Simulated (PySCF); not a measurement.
**C₇H₁₁Cl: a tour of settings**

Which settings matter for C₇H₁₁Cl (`Cl[C@@H]1C[C@@H]2CC[C@H]1C2`), and how do bad ones show?

The runs use PySCF 2.14.0, with density-fitted response routines of our own; the level of theory stands in each step. All values are computed, except where a source is named. Atoms are numbered from 0 throughout.

### Step 1. The molecule as given

19 atoms, charge 0, multiplicity 1; geometry from: GFN2-xTB.

Bonds of the start (Å): Cl0–C1 1.78, C1–C2 1.54, C2–C3 1.53, C3–C4 1.53, C4–C5 1.54, C5–C6 1.53, C6–C7 1.53, C6–C1 1.53, C7–C3 1.53, C1–H8 1.09, C2–H9 1.09, C2–H10 1.09, C3–H11 1.09, C4–H12 1.09, C4–H13 1.09, C5–H14 1.09, C5–H15 1.09, C6–H16 1.09, C7–H17 1.09, C7–H18 1.09.

### Step 2. Spin-spin couplings: PBE0/pcseg-1

Job settings and geometry (Å):

```
{"job": {"kind": "j", "xc": "PBE0", "basis": "pcseg-1", "scf": {"guess": "vsap"}}, "charge": 0, "multiplicity": 1}
Cl    -0.845058     0.704078     2.613738
C     -1.023076     0.740017     0.840069
C     -1.364053    -0.638588     0.246201
C     -0.281710    -0.826226    -0.824454
C      1.043049    -1.133552    -0.119036
C      1.407129     0.214187     0.535552
C      0.261576     1.137461     0.105903
C     -0.055957     0.611495    -1.295672
H     -1.815118     1.467794     0.651304
H     -2.361226    -0.632655    -0.194616
H     -1.331319    -1.423274     1.000119
H     -0.550416    -1.550586    -1.591170
H      0.935030    -1.933051     0.612497
H      1.800620    -1.438575    -0.841440
H      1.478830     0.143467     1.618952
H      2.356232     0.595608     0.159247
H      0.494837     2.197186     0.192245
H      0.783080     0.708600    -1.981179
H     -0.942256     1.065863    -1.735724
```

With the program's defaults for keys left out, this is: PBE0/pcseg-1 indirect spin-spin coupling, non-relativistic, gas phase.

Command:

```sh
> OMP_NUM_THREADS=1 python probes_run.py task.json out
```

One launch serves the whole session: the jobs run in the order shown.

The log of the run:

```text
final grid: 149296 points
cycle   1  E = -712.6466383710  dE =  1.691e+01  |g| = 7.833e+00  |ddm| = 3.860e+01
cycle   2  E = -676.8894015033  dE =  3.576e+01  |g| = 1.228e+01  |ddm| = 4.015e+01
cycle   3  E = -729.8977577699  dE = -5.301e+01  |g| = 3.479e+00  |ddm| = 1.326e+01
cycle   4  E = -731.9183458657  dE = -2.021e+00  |g| = 2.057e+00  |ddm| = 5.935e+00
cycle   5  E = -732.9912577520  dE = -1.073e+00  |g| = 3.136e-01  |ddm| = 3.079e+00
cycle   6  E = -733.0104735936  dE = -1.922e-02  |g| = 1.557e-01  |ddm| = 5.512e-01
cycle   7  E = -733.0165454685  dE = -6.072e-03  |g| = 3.623e-02  |ddm| = 2.154e-01
cycle   8  E = -733.0168582528  dE = -3.128e-04  |g| = 1.084e-02  |ddm| = 5.313e-02
cycle   9  E = -733.0168855209  dE = -2.727e-05  |g| = 3.443e-03  |ddm| = 1.634e-02
cycle  10  E = -733.0168884551  dE = -2.934e-06  |g| = 7.815e-04  |ddm| = 4.830e-03
cycle  11  E = -733.0168885925  dE = -1.374e-07  |g| = 2.192e-04  |ddm| = 9.289e-04
cycle  12  E = -733.0168886041  dE = -1.159e-08  |g| = 4.958e-05  |ddm| = 3.463e-04
cycle  13  E = -733.0168886048  dE = -7.171e-10  |g| = 6.670e-06  |ddm| = 1.004e-04
converged SCF energy = -733.0168886048

Indirect spin-spin couplings (Hz)
  i      j    bonds     total        FC       PSO       DSO        SD
  1 C    2 C    1     46.647    46.647    -0.315     0.314         -
  1 C    3 C    2      1.306     1.346    -0.132     0.092         -
  1 C    4 C    3      0.849     0.830    -0.014     0.033         -
  1 C    5 C    2     -2.740    -2.668    -0.152     0.080         -
  1 C    6 C    1     46.527    47.209    -1.024     0.341         -
  1 C    7 C    2      4.271     4.148     0.023     0.099         -
  1 C    8 H    1    161.322   160.295    -0.288     1.315         -
  1 C    9 H    2     -1.525    -1.640     0.007     0.107         -
  1 C   10 H    2     -4.313    -4.522     0.076     0.134         -
  1 C   11 H    3      7.241     7.309     0.277    -0.344         -
  1 C   12 H    4     -0.211    -0.203    -0.010     0.003         -
  1 C   13 H    4     -0.597    -0.500     0.247    -0.343         -
  1 C   14 H    3      5.319     5.195    -0.145     0.269         -
  1 C   15 H    3      7.055     7.151     0.232    -0.328         -
  1 C   16 H    2     -1.080    -1.040    -0.134     0.093         -
  1 C   17 H    3     11.163    11.156     0.375    -0.368         -
  1 C   18 H    3      2.600     2.285     0.043     0.272         -
  2 C    3 C    1     44.906    45.028    -0.414     0.291         -
  2 C    4 C    2     -1.866    -1.737    -0.189     0.060         -
  2 C    5 C    3      1.271     1.236     0.009     0.026         -
  2 C    6 C    2      1.449     1.498    -0.124     0.074         -
  2 C    7 C    2     -0.219    -0.144    -0.142     0.068         -
  2 C    8 H    2     -2.141    -2.221     0.028     0.052         -
  2 C    9 H    1    142.959   141.385     0.528     1.046         -
  2 C   10 H    1    147.694   146.223     0.350     1.121         -
  2 C   11 H    2     -0.346    -0.354     0.050    -0.042         -
  2 C   12 H    3      4.883     4.786    -0.128     0.226         -
  2 C   13 H    3      7.332     7.465     0.242    -0.376         -
  2 C   14 H    4     -0.214    -0.207    -0.004    -0.003         -
  2 C   15 H    4     -0.624    -0.511     0.272    -0.385         -
  2 C   16 H    3      5.257     5.390     0.275    -0.408         -
  2 C   17 H    3      6.285     6.397     0.317    -0.429         -
  2 C   18 H    3      1.765     1.655    -0.041     0.150         -
  3 C    4 C    1     44.942    45.086    -0.426     0.282         -
  3 C    5 C    2     -0.081    -0.064    -0.084     0.066         -
  3 C    6 C    2      1.357     1.330    -0.088     0.115         -
  3 C    7 C    1     41.561    41.759    -0.487     0.288         -
  3 C    8 H    3      0.854     0.901     0.156    -0.204         -
  3 C    9 H    2     -1.299    -1.327    -0.007     0.035         -
  3 C   10 H    2     -2.463    -2.594     0.068     0.063         -
  3 C   11 H    1    146.083   144.620     0.288     1.175         -
  3 C   12 H    2     -2.013    -2.108     0.065     0.030         -
  3 C   13 H    2     -1.848    -1.864    -0.012     0.028         -
  3 C   14 H    3      2.085     2.167     0.147    -0.229         -
  3 C   15 H    3      1.018     1.089     0.190    -0.261         -
  3 C   16 H    3      7.876     7.970     0.348    -0.442         -
  3 C   17 H    2     -1.903    -1.931     0.034    -0.006         -
  3 C   18 H    2     -1.091    -1.107     0.023    -0.006         -
  4 C    5 C    1     44.199    43.719     0.219     0.261         -
  4 C    6 C    2      0.126     0.162    -0.103     0.067         -
  4 C    7 C    2      1.143     1.220    -0.139     0.062         -
  4 C    8 H    4     -0.545    -0.440     0.278    -0.383         -
  4 C    9 H    3      7.149     7.283     0.246    -0.380         -
  4 C   10 H    3      5.147     5.026    -0.126     0.248         -
  4 C   11 H    2     -0.593    -0.573     0.055    -0.075         -
  4 C   12 H    1    144.195   142.650     0.527     1.018         -
  4 C   13 H    1    141.201   139.614     0.601     0.986         -
  4 C   14 H    2     -1.253    -1.373     0.118     0.001         -
  4 C   15 H    2     -3.359    -3.457     0.140    -0.043         -
  4 C   16 H    3      5.796     5.921     0.284    -0.410         -
  4 C   17 H    3      1.960     1.878    -0.055     0.137         -
  4 C   18 H    3      7.369     7.496     0.315    -0.442         -
  5 C    6 C    1     46.314    46.599    -0.584     0.299         -
  5 C    7 C    2      0.682     0.754    -0.138     0.065         -
  5 C    8 H    3      4.693     4.817     0.254    -0.377         -
  5 C    9 H    4     -0.576    -0.480     0.295    -0.390         -
  5 C   10 H    4     -0.191    -0.242     0.036     0.015         -
  5 C   11 H    3      5.675     5.803     0.289    -0.417         -
  5 C   12 H    2     -1.008    -1.129     0.141    -0.020         -
  5 C   13 H    2     -3.381    -3.485     0.138    -0.034         -
  5 C   14 H    1    145.714   144.183     0.430     1.100         -
  5 C   15 H    1    142.980   141.350     0.611     1.019         -
  5 C   16 H    2     -0.308    -0.326     0.045    -0.027         -
  5 C   17 H    3      1.904     1.828    -0.066     0.143         -
  5 C   18 H    3      7.151     7.277     0.307    -0.433         -
  6 C    7 C    1     41.804    42.107    -0.599     0.297         -
  6 C    8 H    2     -0.676    -0.688    -0.124     0.135         -
  6 C    9 H    3      1.603     1.672     0.186    -0.256         -
  6 C   10 H    3      0.981     1.050     0.143    -0.212         -
  6 C   11 H    3      6.853     6.949     0.343    -0.439         -
  6 C   12 H    3      2.072     2.164     0.153    -0.245         -
  6 C   13 H    3      1.040     1.107     0.170    -0.238         -
  6 C   14 H    2     -2.569    -2.767     0.086     0.113         -
  6 C   15 H    2     -1.346    -1.368    -0.054     0.075         -
  6 C   16 H    1    147.865   146.401     0.211     1.253         -
  6 C   17 H    2     -1.211    -1.241     0.005     0.025         -
  6 C   18 H    2     -1.236    -1.270     0.016     0.018         -
  7 C    8 H    3      0.630     0.563    -0.022     0.088         -
  7 C    9 H    3      0.494     0.481     0.019    -0.006         -
  7 C   10 H    3      7.053     7.174     0.283    -0.403         -
  7 C   11 H    2     -0.714    -0.695     0.076    -0.095         -
  7 C   12 H    3      6.313     6.445     0.292    -0.424         -
  7 C   13 H    3      0.544     0.535    -0.001     0.009         -
  7 C   14 H    3      6.130     6.246     0.285    -0.401         -
  7 C   15 H    3      0.548     0.539     0.005     0.004         -
  7 C   16 H    2     -0.216    -0.207     0.068    -0.077         -
  7 C   17 H    1    144.576   143.073     0.444     1.059         -
  7 C   18 H    1    142.564   141.006     0.493     1.064         -
  8 H    9 H    3      8.288     7.726    -0.448     1.009         -
  8 H   10 H    3      2.509     3.019     1.230    -1.740         -
  8 H   11 H    4     -0.190     0.221     1.006    -1.416         -
  8 H   12 H    5     -0.542    -0.010     1.029    -1.560         -
  8 H   13 H    5     -0.750    -0.211     1.205    -1.745         -
  8 H   14 H    4     -0.838    -0.244     0.906    -1.499         -
  8 H   15 H    4      0.910     1.425     1.184    -1.699         -
  8 H   16 H    3      3.233     2.877    -0.101     0.457         -
  8 H   17 H    4     -0.691    -0.276     1.052    -1.466         -
  8 H   18 H    4      0.443    -0.204    -0.919     1.565         -
  9 H   10 H    2    -13.372   -13.252     1.572    -1.692         -
  9 H   11 H    3      3.444     3.297    -0.062     0.209         -
  9 H   12 H    4     -0.344     0.028     0.846    -1.218         -
  9 H   13 H    4      1.845     2.357     1.197    -1.710         -
  9 H   14 H    5     -0.507     0.016     1.016    -1.540         -
  9 H   15 H    5     -0.921    -0.355     1.244    -1.810         -
  9 H   16 H    4     -0.349     0.152     1.092    -1.594         -
  9 H   17 H    4     -0.612    -0.105     1.102    -1.609         -
  9 H   18 H    4      0.264    -0.125    -0.688     1.077         -
 10 H   11 H    3      0.141     0.314     0.573    -0.746         -
 10 H   12 H    4      0.378    -0.505    -1.505     2.387         -
 10 H   13 H    4     -0.246     0.116     0.876    -1.238         -
 10 H   14 H    5      0.231     0.049    -0.301     0.482         -
 10 H   15 H    5     -0.465    -0.008     1.018    -1.474         -
 10 H   16 H    4     -0.885    -0.232     1.280    -1.933         -
 10 H   17 H    4      1.885     2.469     1.358    -1.942         -
 10 H   18 H    4     -0.594    -0.070     1.193    -1.716         -
 11 H   12 H    3      0.164     0.377     0.535    -0.748         -
 11 H   13 H    3      3.322     3.235    -0.024     0.110         -
 11 H   14 H    4     -0.942    -0.368     1.277    -1.851         -
 11 H   15 H    4     -0.276     0.230     1.080    -1.586         -
 11 H   17 H    3      1.180     1.326     0.375    -0.522         -
 11 H   18 H    3      0.914     1.043     0.357    -0.486         -
 12 H   13 H    2    -12.232   -11.946     1.633    -1.919         -
 12 H   14 H    3      6.912     6.456    -0.418     0.874         -
 12 H   15 H    3      2.680     3.277     1.218    -1.815         -
 12 H   16 H    4     -0.931    -0.329     1.294    -1.896         -
 12 H   17 H    4     -0.686    -0.121     1.185    -1.751         -
 12 H   18 H    4      0.970     1.585     1.366    -1.981         -
 13 H   14 H    3      2.959     3.504     1.220    -1.765         -
 13 H   15 H    3      9.369     9.050    -0.372     0.691         -
 13 H   16 H    4     -0.350     0.124     1.049    -1.523         -
 13 H   17 H    4      0.202    -0.188    -0.789     1.180         -
 13 H   18 H    4     -0.762    -0.241     1.081    -1.602         -
 14 H   15 H    2    -12.886   -12.751     1.582    -1.716         -
 14 H   16 H    3      0.294     0.358     0.488    -0.552         -
 14 H   17 H    4     -0.593    -0.085     1.177    -1.685         -
 14 H   18 H    4      1.103     1.694     1.354    -1.945         -
 15 H   16 H    3      3.452     3.258    -0.087     0.281         -
 15 H   17 H    4      0.188    -0.198    -0.752     1.137         -
 15 H   18 H    4     -0.759    -0.245     1.086    -1.600         -
 16 H   17 H    3      1.072     1.157     0.347    -0.433         -
 16 H   18 H    3      0.951     1.025     0.361    -0.436         -
 17 H   18 H    2    -10.405   -10.086     1.655    -1.975         -
```

Run time: 70 s. Hardware: 1 thread of Arm Neoverse N1, shared host; peak memory 0.86 GiB.

The basis is not made for couplings: without tight functions at the nuclei these values are rough.

Couplings of 1 Hz or more over one to four bonds, nine at most for each number (isotopes 13C, 1H):

```csv
pair,bonds,J (Hz),Fermi contact (Hz),dihedral (°)
C1–H8,1,161.3,160.3,–
C6–H16,1,147.9,146.4,–
C2–H10,1,147.7,146.2,–
C3–H11,1,146.1,144.6,–
C5–H14,1,145.7,144.2,–
C7–H17,1,144.6,143.1,–
C4–H12,1,144.2,142.7,–
C5–H15,1,143.0,141.3,–
C2–H9,1,143.0,141.4,–
H9–H10,2,-13.4,-13.3,–
H14–H15,2,-12.9,-12.8,–
H12–H13,2,-12.2,-11.9,–
H17–H18,2,-10.4,-10.1,–
C1–H10,2,-4.3,-4.5,–
C1–C7,2,4.3,4.1,–
C5–H13,2,-3.4,-3.5,–
C4–H15,2,-3.4,-3.5,–
C1–C5,2,-2.7,-2.7,–
C1–H17,3,11.2,11.2,-175
H13–H15,3,9.4,9.1,-1
H8–H9,3,8.3,7.7,-4
C3–H16,3,7.9,8.0,180
C4–H18,3,7.4,7.5,-174
C2–H13,3,7.3,7.5,170
C1–H11,3,7.2,7.3,-159
C5–H18,3,7.2,7.3,173
C4–H9,3,7.1,7.3,-168
H10–H17,4,1.9,2.5,–
H9–H13,4,1.8,2.4,–
H14–H18,4,1.1,1.7,–
```

The spin-dipole term was not solved, so all couplings lack that part.

The response was solved for the nuclei of C, H alone, so couplings that need other nuclei can be missing.

Quadrupole couplings from the field gradients of the same density:

```csv
atom,isotope,eQq/h (MHz),η
Cl0,35Cl,-71.5,0.01
```

### Step 3. Spin-spin couplings: OPBE/IGLO-II

The job, as its differences from that of step 2:

```diff
@@ -1,2 +1,2 @@
-{"job": {"kind": "j", "xc": "PBE0", "basis": "pcseg-1", "scf": {"guess": "vsap"}}, "charge": 0, "multiplicity": 1}
+{"job": {"kind": "j", "xc": "OPBE", "basis": "IGLO-II", "scf": {"max_cycle": 82}}, "charge": 0, "multiplicity": 5}
 Cl    -0.845058     0.704078     2.613738
```

Method: OPBE/IGLO-II.

The log of the run:

```text
NotImplementedError: this response code serves closed shells only; the SCF ended at -732.96486513 Eh with <S^2> = 6.0036
```

Run time: 2 min. Hardware: 1 thread of Arm Neoverse N1, shared host; peak memory 0.53 GiB.

Diagnosis: The input makes an open shell, and this response code serves closed shells alone. 

### Step 4. Shielding tensors: LC-wPBE/pcSseg-1

The job, as its differences from that of step 3:

```diff
@@ -1,2 +1,2 @@
-{"job": {"kind": "j", "xc": "OPBE", "basis": "IGLO-II", "scf": {"max_cycle": 82}}, "charge": 0, "multiplicity": 5}
+{"job": {"kind": "nmr", "xc": "LC-wPBE", "basis": "pcSseg-1", "pop": false, "scf": {"guess": "atom"}}, "charge": 0, "multiplicity": 1}
 Cl    -0.845058     0.704078     2.613738
```

Level: GIAO LC-wPBE/pcSseg-1 NMR shielding, non-relativistic, gas phase.

The log of the run:

```text
final grid: 149296 points
cycle   1  E = -733.0530236440  dE =  4.149e+00  |g| = 8.416e-01  |ddm| = 3.937e+00
cycle   2  E = -733.1216889394  dE = -6.867e-02  |g| = 6.832e-01  |ddm| = 1.200e+00
cycle   3  E = -733.2299371554  dE = -1.082e-01  |g| = 7.126e-02  |ddm| = 6.670e-01
cycle   4  E = -733.2312045042  dE = -1.267e-03  |g| = 2.876e-02  |ddm| = 1.147e-01
cycle   5  E = -733.2313898057  dE = -1.853e-04  |g| = 7.200e-03  |ddm| = 3.860e-02
cycle   6  E = -733.2314035765  dE = -1.377e-05  |g| = 1.408e-03  |ddm| = 1.192e-02
cycle   7  E = -733.2314042993  dE = -7.228e-07  |g| = 4.860e-04  |ddm| = 3.466e-03
cycle   8  E = -733.2314047045  dE = -4.052e-07  |g| = 1.387e-04  |ddm| = 1.341e-03
cycle   9  E = -733.2314047112  dE = -6.727e-09  |g| = 3.601e-05  |ddm| = 3.165e-04
cycle  10  E = -733.2314047118  dE = -5.828e-10  |g| = 7.640e-06  |ddm| = 1.033e-04
converged SCF energy = -733.2314047118

GIAO shielding tensors (ppm)
atom      isotropic    diamagn.    paramagn.     s11        s22        s33       span
  0 Cl     833.344    1146.292    -312.948    649.550    781.936   1068.546    418.996
  1 C      129.794     245.216    -115.422     98.938    128.768    161.676     62.738
  2 C      147.952     245.776     -97.824    125.116    152.700    166.041     40.926
  3 C      152.968     245.508     -92.540    141.426    145.727    171.752     30.326
  4 C      160.702     245.833     -85.131    149.413    153.081    179.613     30.200
  5 C      167.514     245.425     -77.912    152.576    168.260    181.705     29.129
  6 C      145.960     245.518     -99.558    131.172    140.964    165.744     34.572
  7 C      152.294     248.271     -95.977    138.192    155.736    162.953     24.760
  8 H       27.906      30.029      -2.123     22.002     27.973     33.742     11.740
  9 H       29.637      29.885      -0.248     24.952     27.155     36.804     11.852
 10 H       30.552      29.386       1.166     26.222     29.225     36.210      9.988
 11 H       29.849      30.937      -1.087     25.231     26.107     38.210     12.980
 12 H       30.469      29.315       1.154     26.669     27.274     37.465     10.796
 13 H       30.198      29.732       0.466     25.013     26.859     38.723     13.710
 14 H       29.498      28.886       0.612     24.010     29.299     35.185     11.175
 15 H       30.366      29.675       0.691     24.988     27.058     39.053     14.065
 16 H       29.690      31.063      -1.373     25.367     26.611     37.092     11.725
 17 H       30.557      31.214      -0.657     25.884     26.841     38.945     13.061
 18 H       30.641      31.387      -0.746     26.139     27.267     38.516     12.377
```

It took 81 s on 1 thread of Arm Neoverse N1, shared host; peak memory 0.89 GiB.

Shifts follow as δ = σ(reference) − σ, with reference shieldings (ppm) from runs at the same level and on the same kind of geometry: ¹H TMS 31.78, ¹³C TMS 191.0. The references are single molecules in the gas phase.

```csv
atoms,environment,σ (ppm),δ (ppm)
C1,sp3 CH bonded to Cl,129.8,61.2
C6,sp3 CH in a ring,146.0,45.1
C2,sp3 CH2 in a ring,148.0,43.1
C7,sp3 CH2 in a ring,152.3,38.7
C3,sp3 CH in a ring,153.0,38.1
C4,sp3 CH2 in a ring,160.7,30.3
C5,sp3 CH2 in a ring,167.5,23.5
H8,hydrogen on an sp3 CH bonded to Cl,27.91,3.87
H14,hydrogen on an sp3 CH2 in a ring,29.50,2.28
H9,hydrogen on an sp3 CH2 in a ring,29.64,2.14
H16,hydrogen on an sp3 CH in a ring,29.69,2.09
H11,hydrogen on an sp3 CH in a ring,29.85,1.93
H13,hydrogen on an sp3 CH2 in a ring,30.20,1.58
H15,hydrogen on an sp3 CH2 in a ring,30.37,1.41
H12,hydrogen on an sp3 CH2 in a ring,30.47,1.31
H10,hydrogen on an sp3 CH2 in a ring,30.55,1.23
H17,hydrogen on an sp3 CH2 in a ring,30.56,1.22
H18,hydrogen on an sp3 CH2 in a ring,30.64,1.14
Cl0,chlorine bonded to C,833,–
```

Ring of atoms C1, C2, C3, C6, C7: NICS(0) -8.6, NICS(1) -6.8, NICS(1)zz -6.8 ppm (means of both faces; NICS(1) differs between them: -8.3 and -5.4). The ring holds saturated atoms, so no π current runs round it: these values come from its σ bonds, any local π bonds and neighbouring rings, and say nothing of aromaticity.

Ring of atoms C3, C4, C5, C6, C7: NICS(0) -8.4, NICS(1) -6.0, NICS(1)zz -8.1 ppm (means of both faces; NICS(1) differs between them: -4.4 and -7.7). The ring holds saturated atoms, so no π current runs round it: these values come from its σ bonds, any local π bonds and neighbouring rings, and say nothing of aromaticity.

The two faces differ (NICS(1)zz -5.6 and -10.7 ppm, in the same order).

(Continued in part 2 of 2.)
